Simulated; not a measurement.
# Rh: a trial structure relaxed

Aim: relax Rh from this start, simple hexagonal type (P6/mmm, No. 191), and see where it ends.

Computed with an electronic-structure code (DFT r2SCAN, scalar-relativistic, plane waves, PAW, unless a step's input says otherwise).

**1. The starting structure**

The structure is hexagonal, space group P6/mmm (No. 191). Conventional cell: a = 2.587 Å, b = 2.587 Å, c = 2.417 Å, α = 90.00°, β = 90.00°, γ = 120.00°. Rh (site symmetry 6/mmm) is surrounded by 8 Rh at 2.42 to 2.59 Å.

Structure file:

```cif
data_structure
_symmetry_space_group_name_H-M 'P 1'
_symmetry_Int_Tables_number 1
_cell_length_a 2.5869
_cell_length_b 2.5869
_cell_length_c 2.4171
_cell_angle_alpha 90.000
_cell_angle_beta 90.000
_cell_angle_gamma 120.000
_cell_volume 14.01
loop_
_atom_site_label
_atom_site_type_symbol
_atom_site_fract_x
_atom_site_fract_y
_atom_site_fract_z
_atom_site_occupancy
Rh1 Rh 0.00000 0.00000 0.00000 1
```

**2. A first look at the start**

Contents of input.yaml:

```yaml
crystal:
  lattice:
    - [2.5869034474, 0.0, 0.0]
    - [-1.2934517237, 2.2403241026, 0.0]
    - [0.0, 0.0, 2.4171379086]
  atoms:
    - { symbol: Rh, position: [0.0, 0.0, 0.0] }
basis:
  ecutwfc: 500
kpoints:
  mp_grid: { grid: [9, 9, 8] }
hamiltonian:
  xc: r2scan
scf:
  occupations: { method: gaussian, width: 0.1 }
  lower_state_search: "off"
output:
  forces: true
  stress: true
  eigenvalues: true
```

The program printed, cut to the lines that bear on the results:

```text
Warning: RAYON_NUM_THREADS=1 ignored (pool sized by the plan → 1); use --threads N
[...]
Pseudopotentials: kind: paw
Pseudopotential: Rh, paw, valence charge 17, recommended cutoff 500 eV (meta_gga), Rh.paw
Functional definition: r2SCAN
[...]
Crystal: 1 atoms, lattice volume = 14.009 Å³
Basis set: ecut = 500 eV, 357 PW (Γ), exchange–correlation on 80×80×72 points (64 copies of the dense FFT grid, shifted against one another)
Bands: 13, of which v1, the nominal top of the filled ones, is band 9 counted from 1 (8 counted from 0)
Symmetry: 24 space group operations
Space group: P6/mmm (ITA 191), of the structure as read, at distance tolerance 2.4e-5 Å
k-points: 60 of 648
[...]
SCF iter   1: F=-6414.727980 eV  HF=-6414.714539 eV  |F-HF|=1.34e-2  |Δ(HF+E_count)|=         —  Δρ=1.38e-2  dr2=1.07e-2  dr2_τ=8.59e-3  ethr=1.77e-3  ⟨swp⟩=5.4  Hψ=4640  notcnv=0
[...]
SCF iter   7: F=-6414.731045 eV  HF=-6414.731045 eV  |F-HF|=5.05e-9  |Δ(HF+E_count)|=   1.50e-7  Δρ=1.05e-5  dr2=7.79e-9  dr2_τ=9.55e-10  ethr=5.88e-10  ⟨swp⟩=6.2  Hψ=3614  notcnv=0
[...]
SCF converged after 7 iterations
Free energy (F): -6414.731045 eV
[...]
E sigma→0 (E₀):  -6414.728125 eV
Entropy (-TS):   -0.005839 eV (-5.839 meV/atom)
Fermi energy:    21.702088 eV
[...]
--- Forces (eV/Å), atoms counted from 1 ---
  atom   1  Rh    -0.00000000     0.00000000     0.00000000
[...]
--- Stress (GPa, compression-positive) ---
       12.117356       0.000000       0.000000
        0.000000      12.117356       0.000000
        0.000000       0.000000      26.964929
  P = ⅓ Tr σ = 17.0665 GPa (170.665 kbar)
--- Band table (eV; the first three rows and the last of 60) ---
  k-point 0: bands = ["-59.3153", "-25.9127", "-25.9127", "-25.7983", "13.9153", "15.5164", "18.6454", "18.6454", "22.7173", "22.7173", "38.5010", "40.2709", "45.7377"]
[...]
```

Run time: 2 s. Hardware: 1 thread of an Arm CPU, shared host; peak memory 0.34 GiB.

The probe gives pressure 17.1 GPa, largest force 0.00 eV/Å, gap on this mesh none (metal). Stress or forces are large, so a loose relaxation on a coarse mesh comes first.

**3. Coarse relaxation**

Edit input.yaml of step 2 so:

```diff
@@ -20 +20,6 @@
   eigenvalues: true
+relax:
+  adjacent_minimum: "off"
+  f_tol: 0.04
+  max_steps: 70
+  cell: { stress_tol: 0.4 }
```

The program printed:

```text
Warning: RAYON_NUM_THREADS=1 ignored (pool sized by the plan → 1); use --threads N
Engine: dft, aarch64-unknown-linux-gnu
Pseudopotentials: kind: paw
Pseudopotential: Rh, paw, valence charge 17, recommended cutoff 500 eV (meta_gga), Rh.paw
Functional definition: r2SCAN
  parameter k0 = 0.174
  parameter k1 = 0.065
  parameter a1 = 4.9479
  exchange = r2scan_x(k0 = k0, k1 = k1, a1 = a1)
  correlation = r2scan_c
Crystal: 1 atoms, lattice volume = 14.009 Å³
Basis set: ecut = 500 eV, 357 PW (Γ), exchange–correlation on 80×80×72 points (64 copies of the dense FFT grid, shifted against one another)
Bands: 13, of which v1, the nominal top of the filled ones, is band 9 counted from 1 (8 counted from 0)
Symmetry: 24 space group operations
Space group: P6/mmm (ITA 191), of the structure as read, at distance tolerance 2.4e-5 Å
k-points: 60 of 648
Non-local potential: Rh, projectors of the file, l = 0: 3, l = 1: 2, l = 2: 2, l = 3: 1
PAW form: soft (Blöchl's): semilocal exchange-correlation on the pseudo side does not see the compensation charge
PAW frozen core: Rh, regenerated for the run's functional (the file was generated under x = pbe(κ = 0.804, μ = 0.2195149727645171), c = pbe(β = 0.06672455060314922))
PAW one-centre angular grid: Rh, 590 points (default); XC on 160 Gauss nodes
Initial density: superposition of atomic densities (neutral atoms: chi_scale 0, normalization atom), corrected by the library's trained network
Initial wavefunctions: pseudopotential atomic-orbital guess
Functional: x = r2scan, c = r2scan; τ floored in thin density (d = 2e-4 eV/Å³)
SCF iter   1: F=-6414.727980 eV  HF=-6414.714539 eV  |F-HF|=1.34e-2  |Δ(HF+E_count)|=         —  Δρ=1.38e-2  dr2=1.07e-2  dr2_τ=8.59e-3  ethr=1.77e-3  ⟨swp⟩=5.4  Hψ=4640  notcnv=0
preconditioner: auto → none  [metal: Δε(μ)=0.069 eV  Ē_g=14.893 eV  σ=0.100 eV  W_gap=0.37  n_scr=8 (ndim 8)  ℏωp=29.8 eV  f_vac=0.000  D(μ)=1.05/eV (n_scr^D=8)  sad-step TF]
SCF iter   2: F=-6414.730191 eV  HF=-6414.731074 eV  |F-HF|=8.83e-4  |Δ(HF+E_count)|=   1.65e-2  Δρ=7.94e-3  dr2=5.47e-3  dr2_τ=2.25e-4  ethr=6.29e-5  ⟨swp⟩=2.5  Hψ=1818  notcnv=0  defer=23
SCF iter   3: F=-6414.729722 eV  HF=-6414.731879 eV  |F-HF|=2.16e-3  |Δ(HF+E_count)|=   8.06e-4  Δρ=5.00e-3  dr2=2.76e-3  dr2_τ=3.07e-4  ethr=3.22e-5  ⟨swp⟩=2.3  Hψ=1454  notcnv=0  defer=23
SCF iter   4: F=-6414.731043 eV  HF=-6414.731031 eV  |F-HF|=1.27e-5  |Δ(HF+E_count)|=   8.49e-4  Δρ=7.93e-4  dr2=2.10e-5  dr2_τ=1.23e-5  ethr=1.63e-5  ⟨swp⟩=2.4  Hψ=1368  notcnv=0  defer=23
SCF iter   5: F=-6414.731043 eV  HF=-6414.731044 eV  |F-HF|=1.02e-6  |Δ(HF+E_count)|=   1.31e-5  Δρ=2.79e-4  dr2=7.51e-6  dr2_τ=4.26e-7  ethr=1.23e-7  ⟨swp⟩=2.4  Hψ=1134  notcnv=0  defer=23
SCF iter   6: F=-6414.731045 eV  HF=-6414.731045 eV  |F-HF|=1.52e-8  |Δ(HF+E_count)|=   1.15e-6  Δρ=6.76e-5  dr2=5.20e-7  dr2_τ=2.11e-8  ethr=4.42e-8  ⟨swp⟩=2.6  Hψ=1111  notcnv=0  defer=23
SCF iter   7: F=-6414.731045 eV  HF=-6414.731045 eV  |F-HF|=5.05e-9  |Δ(HF+E_count)|=   1.50e-7  Δρ=1.05e-5  dr2=7.79e-9  dr2_τ=9.55e-10  ethr=5.88e-10  ⟨swp⟩=6.2  Hψ=3614  notcnv=0
SCF 1 converged in 7 iterations: F = -6414.731045 eV  dr2 = 7.79e-9
relax step   1: F+E_penalty+E_count = -6414.73104513 eV  Δ(F+E_penalty+E_count) = +0.000e0 eV  max|allowed force component| = 0.000e0 eV/Å  Δτ_max = 0.0000 Å  P = +17.067 GPa  Ω = 14.009 Å³  (7 SCF iters, dr2 threshold 1.00e-7 eV, accepted)
Crystal: 1 atoms, lattice volume = 15.301 Å³
Basis set: ecut = 500 eV, 405 PW (Γ), exchange–correlation on 80×80×72 points (64 copies of the dense FFT grid, shifted against one another)
Initial density: handed on by an earlier stage of this run
Initial wavefunctions: those handed on with the density
iter 1 solved again at ethr=1.98e-4 eV; its pass at ethr=3.10e-3 eV (dr2=3.36e-2 eV) is discarded
SCF iter   1: F=-6414.744667 eV  HF=-6414.537789 eV  |F-HF|=2.07e-1  |Δ(HF+E_count)|=         —  Δρ=1.57e-2  dr2=3.41e-2  dr2_τ=2.59e-1  ethr=1.98e-4  ⟨swp⟩=1.0  Hψ=6076  notcnv=0
preconditioner: auto → none  [metal: Δε(μ)=0.006 eV  Ē_g=13.846 eV  σ=0.100 eV  W_gap=0.04  n_scr=8 (ndim 8)  ℏωp=28.5 eV  f_vac=0.000  D(μ)=1.73/eV (n_scr^D=20)]
SCF iter   2: F=-6414.764322 eV  HF=-6414.789258 eV  |F-HF|=2.49e-2  |Δ(HF+E_count)|=   2.51e-1  Δρ=1.54e-2  dr2=3.18e-2  dr2_τ=3.83e-3  ethr=1.98e-4  ⟨swp⟩=2.0  Hψ=1746  notcnv=0
SCF iter   3: F=-6414.778452 eV  HF=-6414.780801 eV  |F-HF|=2.35e-3  |Δ(HF+E_count)|=   8.46e-3  Δρ=5.53e-3  dr2=3.39e-3  dr2_τ=2.96e-4  ethr=1.87e-4  ⟨swp⟩=2.0  Hψ=1478  notcnv=0
SCF iter   4: F=-6414.779327 eV  HF=-6414.780445 eV  |F-HF|=1.12e-3  |Δ(HF+E_count)|=   3.56e-4  Δρ=3.19e-3  dr2=1.49e-3  dr2_τ=7.62e-5  ethr=1.99e-5  ⟨swp⟩=2.0  Hψ=1492  notcnv=0
SCF iter   5: F=-6414.779852 eV  HF=-6414.780130 eV  |F-HF|=2.78e-4  |Δ(HF+E_count)|=   3.15e-4  Δρ=1.63e-3  dr2=3.90e-4  dr2_τ=1.20e-5  ethr=8.75e-6  ⟨swp⟩=1.0  Hψ=1040  notcnv=0
SCF iter   6: F=-6414.779987 eV  HF=-6414.780053 eV  |F-HF|=6.59e-5  |Δ(HF+E_count)|=   7.71e-5  Δρ=7.87e-4  dr2=9.14e-5  dr2_τ=3.44e-6  ethr=2.29e-6  ⟨swp⟩=1.1  Hψ=1043  notcnv=0
SCF iter   7: F=-6414.780022 eV  HF=-6414.780031 eV  |F-HF|=9.45e-6  |Δ(HF+E_count)|=   2.14e-5  Δρ=2.99e-4  dr2=1.31e-5  dr2_τ=5.34e-7  ethr=5.38e-7  ⟨swp⟩=2.0  Hψ=1014  notcnv=0
SCF iter   8: F=-6414.780028 eV  HF=-6414.780028 eV  |F-HF|=2.47e-7  |Δ(HF+E_count)|=   3.42e-6  Δρ=4.97e-5  dr2=3.44e-7  dr2_τ=1.43e-8  ethr=7.68e-8  ⟨swp⟩=2.6  Hψ=1120  notcnv=0
SCF iter   9: F=-6414.780028 eV  HF=-6414.780028 eV  |F-HF|=2.43e-9  |Δ(HF+E_count)|=   8.49e-8  Δρ=4.97e-6  dr2=3.53e-9  dr2_τ=3.72e-10  ethr=5.88e-10  ⟨swp⟩=5.3  Hψ=3811  notcnv=0
SCF 2 converged in 9 iterations: F = -6414.780028 eV  dr2 = 3.53e-9
relax step   2: F+E_penalty+E_count = -6414.78002776 eV  Δ(F+E_penalty+E_count) = -4.898e-2 eV  max|allowed force component| = 0.000e0 eV/Å  Δτ_max = 0.0000 Å  P = -5.536 GPa  Ω = 15.301 Å³  energy of the carried Pulay correction = -3.492e-4 eV  (9 SCF iters, dr2 threshold 1.00e-7 eV, accepted)
Crystal: 1 atoms, lattice volume = 14.985 Å³
iter 1 solved again at ethr=1.39e-5 eV; its pass at ethr=3.10e-3 eV (dr2=2.36e-3 eV) is discarded
SCF iter   1: F=-6414.787032 eV  HF=-6414.773891 eV  |F-HF|=1.31e-2  |Δ(HF+E_count)|=         —  Δρ=4.20e-3  dr2=2.05e-3  dr2_τ=1.42e-2  ethr=1.39e-5  ⟨swp⟩=1.6  Hψ=5783  notcnv=0
preconditioner: auto → none  [metal: Δε(μ)=0.019 eV  Ē_g=14.158 eV  σ=0.100 eV  W_gap=0.11  n_scr=8 (ndim 8)  ℏωp=28.8 eV  f_vac=0.000  D(μ)=1.55/eV (n_scr^D=20)]
SCF iter   2: F=-6414.788196 eV  HF=-6414.789181 eV  |F-HF|=9.85e-4  |Δ(HF+E_count)|=   1.53e-2  Δρ=3.19e-3  dr2=1.27e-3  dr2_τ=1.62e-4  ethr=1.21e-5  ⟨swp⟩=2.1  Hψ=1451  notcnv=0
SCF iter   3: F=-6414.788776 eV  HF=-6414.788830 eV  |F-HF|=5.45e-5  |Δ(HF+E_count)|=   3.51e-4  Δρ=1.09e-3  dr2=9.68e-5  dr2_τ=9.35e-6  ethr=7.49e-6  ⟨swp⟩=2.3  Hψ=1323  notcnv=0
SCF iter   4: F=-6414.788808 eV  HF=-6414.788824 eV  |F-HF|=1.60e-5  |Δ(HF+E_count)|=   6.40e-6  Δρ=4.03e-4  dr2=2.36e-5  dr2_τ=1.05e-6  ethr=5.69e-7  ⟨swp⟩=2.1  Hψ=1179  notcnv=0
SCF iter   5: F=-6414.788817 eV  HF=-6414.788820 eV  |F-HF|=2.95e-6  |Δ(HF+E_count)|=   4.44e-6  Δρ=1.85e-4  dr2=4.59e-6  dr2_τ=1.55e-7  ethr=1.39e-7  ⟨swp⟩=1.4  Hψ=880  notcnv=0
SCF iter   6: F=-6414.788818 eV  HF=-6414.788819 eV  |F-HF|=6.16e-7  |Δ(HF+E_count)|=   7.87e-7  Δρ=7.97e-5  dr2=9.18e-7  dr2_τ=3.28e-8  ethr=2.70e-8  ⟨swp⟩=1.4  Hψ=887  notcnv=0
SCF iter   7: F=-6414.788818 eV  HF=-6414.788819 eV  |F-HF|=8.89e-8  |Δ(HF+E_count)|=   1.91e-7  Δρ=3.03e-5  dr2=1.33e-7  dr2_τ=4.96e-9  ethr=5.40e-9  ⟨swp⟩=1.8  Hψ=1000  notcnv=0
SCF iter   8: F=-6414.788818 eV  HF=-6414.788818 eV  |F-HF|=4.22e-9  |Δ(HF+E_count)|=   3.15e-8  Δρ=6.62e-6  dr2=6.19e-9  dr2_τ=2.34e-10  ethr=5.88e-10  ⟨swp⟩=4.0  Hψ=2292  notcnv=0
SCF 3 converged in 8 iterations: F = -6414.788818 eV  dr2 = 6.19e-9
relax step   3: F+E_penalty+E_count = -6414.78881849 eV  Δ(F+E_penalty+E_count) = -8.791e-3 eV  max|allowed force component| = 0.000e0 eV/Å  Δτ_max = 0.0000 Å  P = -0.977 GPa  Ω = 14.985 Å³  energy of the carried Pulay correction = -2.719e-4 eV  (8 SCF iters, dr2 threshold 1.00e-7 eV, accepted)
Crystal: 1 atoms, lattice volume = 14.904 Å³
iter 1 solved again at ethr=2.23e-6 eV; its pass at ethr=3.10e-3 eV (dr2=3.80e-4 eV) is discarded
SCF iter   1: F=-6414.789742 eV  HF=-6414.787990 eV  |F-HF|=1.75e-3  |Δ(HF+E_count)|=         —  Δρ=2.42e-3  dr2=2.95e-4  dr2_τ=1.97e-3  ethr=2.23e-6  ⟨swp⟩=2.2  Hψ=5783  notcnv=0
preconditioner: auto → none  [metal: Δε(μ)=0.011 eV  Ē_g=14.189 eV  σ=0.100 eV  W_gap=0.06  n_scr=8 (ndim 8)  ℏωp=28.9 eV  f_vac=0.000  D(μ)=1.56/eV (n_scr^D=20)]
SCF iter   2: F=-6414.789884 eV  HF=-6414.789958 eV  |F-HF|=7.34e-5  |Δ(HF+E_count)|=   1.97e-3  Δρ=1.11e-3  dr2=1.05e-4  dr2_τ=1.44e-5  ethr=1.74e-6  ⟨swp⟩=2.0  Hψ=1504  notcnv=0
SCF iter   3: F=-6414.789929 eV  HF=-6414.789929 eV  |F-HF|=8.90e-7  |Δ(HF+E_count)|=   2.93e-5  Δρ=4.18e-4  dr2=4.65e-6  dr2_τ=9.05e-7  ethr=6.20e-7  ⟨swp⟩=2.4  Hψ=1350  notcnv=0
SCF iter   4: F=-6414.789931 eV  HF=-6414.789931 eV  |F-HF|=6.45e-8  |Δ(HF+E_count)|=   2.04e-6  Δρ=9.82e-5  dr2=5.47e-7  dr2_τ=7.25e-8  ethr=2.74e-8  ⟨swp⟩=2.7  Hψ=1323  notcnv=0
SCF iter   5: F=-6414.789931 eV  HF=-6414.789931 eV  |F-HF|=2.32e-8  |Δ(HF+E_count)|=   9.08e-8  Δρ=3.68e-5  dr2=4.10e-8  dr2_τ=6.15e-9  ethr=5.88e-10  ⟨swp⟩=5.0  Hψ=3780  notcnv=0
SCF 4 converged in 5 iterations: F = -6414.789931 eV  dr2 = 4.10e-8
relax step   4: F+E_penalty+E_count = -6414.78993069 eV  Δ(F+E_penalty+E_count) = -1.112e-3 eV  max|allowed force component| = 0.000e0 eV/Å  Δτ_max = 0.0000 Å  P = +0.396 GPa  Ω = 14.904 Å³  energy of the carried Pulay correction = -2.537e-4 eV  (5 SCF iters, dr2 threshold 1.00e-7 eV, accepted)
Crystal: 1 atoms, lattice volume = 14.933 Å³
iter 1 solved again at ethr=3.15e-7 eV; its pass at ethr=3.10e-3 eV (dr2=5.36e-5 eV) is discarded
SCF iter   1: F=-6414.790026 eV  HF=-6414.789709 eV  |F-HF|=3.18e-4  |Δ(HF+E_count)|=         —  Δρ=1.05e-3  dr2=4.07e-5  dr2_τ=3.38e-4  ethr=3.15e-7  ⟨swp⟩=2.3  Hψ=5418  notcnv=0
preconditioner: auto → none  [metal: Δε(μ)=0.036 eV  Ē_g=14.130 eV  σ=0.100 eV  W_gap=0.20  n_scr=8 (ndim 8)  ℏωp=28.8 eV  f_vac=0.000  D(μ)=1.56/eV (n_scr^D=20)]
SCF iter   2: F=-6414.790047 eV  HF=-6414.790057 eV  |F-HF|=9.69e-6  |Δ(HF+E_count)|=   3.48e-4  Δρ=4.27e-4  dr2=1.51e-5  dr2_τ=1.66e-6  ethr=2.39e-7  ⟨swp⟩=2.0  Hψ=1269  notcnv=0
SCF iter   3: F=-6414.790053 eV  HF=-6414.790053 eV  |F-HF|=2.21e-7  |Δ(HF+E_count)|=   3.65e-6  Δρ=1.71e-4  dr2=6.56e-7  dr2_τ=2.19e-7  ethr=8.88e-8  ⟨swp⟩=2.2  Hψ=1076  notcnv=0
SCF iter   4: F=-6414.790053 eV  HF=-6414.790053 eV  |F-HF|=2.40e-8  |Δ(HF+E_count)|=   2.51e-7  Δρ=5.19e-5  dr2=6.92e-8  dr2_τ=1.51e-8  ethr=5.88e-10  ⟨swp⟩=5.2  Hψ=3778  notcnv=0
SCF 5 converged in 4 iterations: F = -6414.790053 eV  dr2 = 6.92e-8
relax step   5: F+E_penalty+E_count = -6414.79005347 eV  Δ(F+E_penalty+E_count) = -1.228e-4 eV  max|allowed force component| = 0.000e0 eV/Å  Δτ_max = 0.0000 Å  P = +0.008 GPa  Ω = 14.933 Å³  energy of the carried Pulay correction = -2.627e-4 eV  (4 SCF iters, dr2 threshold 1.00e-7 eV, accepted)
Basis set: ecut = 500 eV, 405 PW (Γ), exchange–correlation on 80×80×80 points (64 copies of the dense FFT grid, shifted against one another)
Initial wavefunctions: pseudopotential atomic-orbital guess (no wavefunctions were taken with the density)
iter 1 solved again at ethr=5.76e-8 eV; its pass at ethr=3.10e-3 eV (dr2=9.79e-6 eV) is discarded
SCF iter   1: F=-6414.790325 eV  HF=-6414.788244 eV  |F-HF|=2.08e-3  |Δ(HF+E_count)|=         —  Δρ=1.63e-3  dr2=7.72e-6  dr2_τ=4.08e-6  ethr=5.76e-8  ⟨swp⟩=2.9  Hψ=6993  notcnv=0
preconditioner: auto → none  [metal: Δε(μ)=0.035 eV  Ē_g=14.131 eV  σ=0.100 eV  W_gap=0.19  n_scr=8 (ndim 8)  ℏωp=28.8 eV  f_vac=0.000  D(μ)=1.56/eV (n_scr^D=20)]
SCF iter   2: F=-6414.790331 eV  HF=-6414.789646 eV  |F-HF|=6.86e-4  |Δ(HF+E_count)|=   1.40e-3  Δρ=8.15e-4  dr2=1.92e-6  dr2_τ=7.09e-5  ethr=4.54e-8  ⟨swp⟩=2.0  Hψ=1285  notcnv=0
SCF iter   3: F=-6414.790334 eV  HF=-6414.790330 eV  |F-HF|=3.34e-6  |Δ(HF+E_count)|=   6.85e-4  Δρ=8.97e-5  dr2=6.45e-7  dr2_τ=3.79e-7  ethr=1.13e-8  ⟨swp⟩=2.0  Hψ=1095  notcnv=0
SCF iter   4: F=-6414.790334 eV  HF=-6414.790333 eV  |F-HF|=6.84e-7  |Δ(HF+E_count)|=   3.01e-6  Δρ=2.93e-5  dr2=2.17e-8  dr2_τ=4.63e-8  ethr=3.80e-9  ⟨swp⟩=2.1  Hψ=1085  notcnv=0
SCF iter   5: F=-6414.790334 eV  HF=-6414.790334 eV  |F-HF|=1.24e-8  |Δ(HF+E_count)|=   7.24e-7  Δρ=6.87e-6  dr2=4.38e-9  dr2_τ=5.61e-10  ethr=1.28e-10  ⟨swp⟩=2.1  Hψ=1207  notcnv=0
SCF iter   6: F=-6414.790334 eV  HF=-6414.790334 eV  |F-HF|=1.66e-10  |Δ(HF+E_count)|=   1.57e-8  Δρ=2.59e-6  dr2=1.04e-9  dr2_τ=4.08e-11  ethr=2.57e-11  ⟨swp⟩=2.0  Hψ=1053  notcnv=0
SCF iter   7: F=-6414.790334 eV  HF=-6414.790334 eV  |F-HF|=3.64e-11  |Δ(HF+E_count)|=  7.82e-11  Δρ=1.28e-6  dr2=2.51e-10  dr2_τ=8.51e-12  ethr=3.76e-12  ⟨swp⟩=4.0  Hψ=2263  notcnv=0
SCF 6 converged in 7 iterations: F = -6414.790334 eV  dr2 = 2.51e-10
relax step   6: F+E_penalty+E_count = -6414.79033423 eV  Δ(F+E_penalty+E_count) = -2.808e-4 eV  max|allowed force component| = 0.000e0 eV/Å  Δτ_max = 0.0000 Å  P = +0.015 GPa  Ω = 14.933 Å³  stress off target by 1.99e-2 GPa  SCF on the basis re-selected at this cell (its energy is not comparable with the rows above)  (7 SCF iters)
basis re-selected at this cell: Δ(F+E_penalty+E_count) = -2.808e-4 eV, ΔP = +0.007 GPa vs the last step (what re-selecting the basis moved, of the pressure what is left beyond the Pulay correction that the steps carried, after the strain that the cell walked since its last selection, with what the two solves' SCF thresholds leave and, on support functions, any second-order correction that the steps lacked; it is no measure of the basis error at this ecutwfc). The dense FFT grid was sized anew with the basis: this SCF ran on 20×20×20 points, the steps before it on 20×20×18, so part of this shift can come from that change (see relax.cell in the input reference). This SCF's stress stands 1.99e-2 GPa from its target on what of the cell is left free (relax.cell.stress_tol is 4.00e-1 GPa) and its largest allowed force component is 0.00e0 eV/Å (relax.f_tol is 4.00e-2 eV/Å): within both
SCF converged after 7 iterations
Free energy (F): -6414.790334 eV
Harris-Foulkes:  -6414.790334 eV  (|F-HF|=3.64e-11)
Internal energy: -6414.782546 eV  (E = F + TS)
E sigma→0 (E₀):  -6414.786440 eV
Entropy (-TS):   -0.007789 eV (-7.789 meV/atom)
Fermi energy:    19.940039 eV
--- Per-component energies (eV) ---
  E_band       = -135.239482
  E_kinetic    = 573.473133
  E_local      = -1718.183416  (includes V_loc(G=0)·N_el)
  E_nonlocal   = 357.165249
  E_hartree    = 610.168555
  E_xc         = -216.280156
  E_vxc        = -313.274065  (∫ρ·V_xc dr)
  E_paw        = -3604.974456  (= ΣΔE_a)
  E_vpaw       = -275.953226  (= ΣTr[D̂ρ^β])
  E_aug_tail   = 0.000592  (compensation charges beyond the density's cutoff)
  E_vtau       = 21.195822  (kinetic-family band-sum trace: ∫τ·v_τ [+ j·A + Jᵃ·Aᵃ] dr)
  E_ewald      = -2415.782088
  E_core_change = -0.369959  (= ΣΔE_core)
  E_smearing   = -0.007789  (= −TS)
  E_closure    = 0.000000  (closes the sum)
  Σ components = -6414.790334   (vs F -6414.790334, Δ=0.00e0)
--- Forces (eV/Å), atoms counted from 1 ---
  atom   1  Rh     0.00000000    -0.00000000     0.00000000
  max |Σ_I F_I| component: 4.93e-32 eV/Å
--- Stress (GPa, compression-positive) ---
        0.019930       0.000000       0.000000
        0.000000       0.019930       0.000000
        0.000000       0.000000       0.005282
  P = ⅓ Tr σ = 0.0150 GPa (0.150 kbar)
--- Band table (eV; the first three rows and the last of 60) ---
  k-point 0: bands = ["-60.8757", "-27.5547", "-27.5547", "-27.4822", "12.6129", "14.4439", "17.1510", "17.1510", "20.7925", "20.7925", "36.9841", "37.0394", "43.9605"]
  k-point 1: bands = ["-60.8628", "-27.5965", "-27.5455", "-27.5455", "12.9998", "14.9246", "17.2153", "17.2153", "20.4629", "20.4629", "34.7081", "37.3400", "45.0855"]
  k-point 2: bands = ["-60.8318", "-27.8674", "-27.5234", "-27.5234", "13.8057", "16.4509", "17.3743", "17.3743", "19.7312", "19.7312", "31.0711", "38.1880", "45.9303"]
  k-point 59: bands = ["-60.6562", "-28.0906", "-28.0333", "-28.0333", "15.4106", "15.4106", "17.7817", "17.7817", "21.7767", "30.6470", "33.8513", "33.8513", "35.6188"]
--- Relaxed structure (5 steps of the walk, 5 accepted, 1 SCFs on fresh bases) ---
  F+E_penalty+E_count = -6414.79033423 eV   max|allowed force component| = 0.000e0 eV/Å   (the final SCF, on the basis selected at the relaxed cell)
  cell:  # Å, volume = 14.9327 Å³
    - [2.6112910807198593, 2.152874128049366e-36, 0.0]
    - [-1.3056455403599296, 2.261444412579119, 0.0]
    - [0.0, 0.0, 2.5287073603928962]
  atoms:
    - { symbol: Rh, position: [0.0, 0.0, 0.0] }
```

It took 12 s on 1 thread of an Arm CPU, shared host; peak memory 0.36 GiB.

The steps of the relaxation:

```csv
step,E - E(step 1) (eV/cell),largest force component (eV/Å),pressure (GPa),volume (Å³)
1,0.0000,0.0000,17.07,14.01
2,-0.0490,0.0000,-5.54,15.30
3,-0.0578,0.0000,-0.98,14.99
4,-0.0589,0.0000,0.40,14.90
5,-0.0590,0.0000,0.01,14.93
6,-0.0593,0.0000,0.02,14.93
```

Step 1 is the start. Step 6 repeats the geometry before it on a plane-wave basis chosen anew for that cell, so its energy need not be comparable with the rows above.

|  | before | after | change |
| --- | --- | --- | --- |
| a (Å) | 2.587 | 2.611 | +0.9 % |
| b (Å) | 2.587 | 2.611 | +0.9 % |
| c (Å) | 2.417 | 2.529 | +4.6 % |
| volume (Å³/atom) | 14.01 | 14.93 | +6.6 % |
| shortest distance (Å) | 2.417 | 2.529 | +4.6 % |
| space group (0.01 Å) | P6/mmm | P6/mmm | same |

Forces and stress were held to the start's 24 operations: a distortion of lower symmetry was not tested.

(Continued in part 2 of 2.)
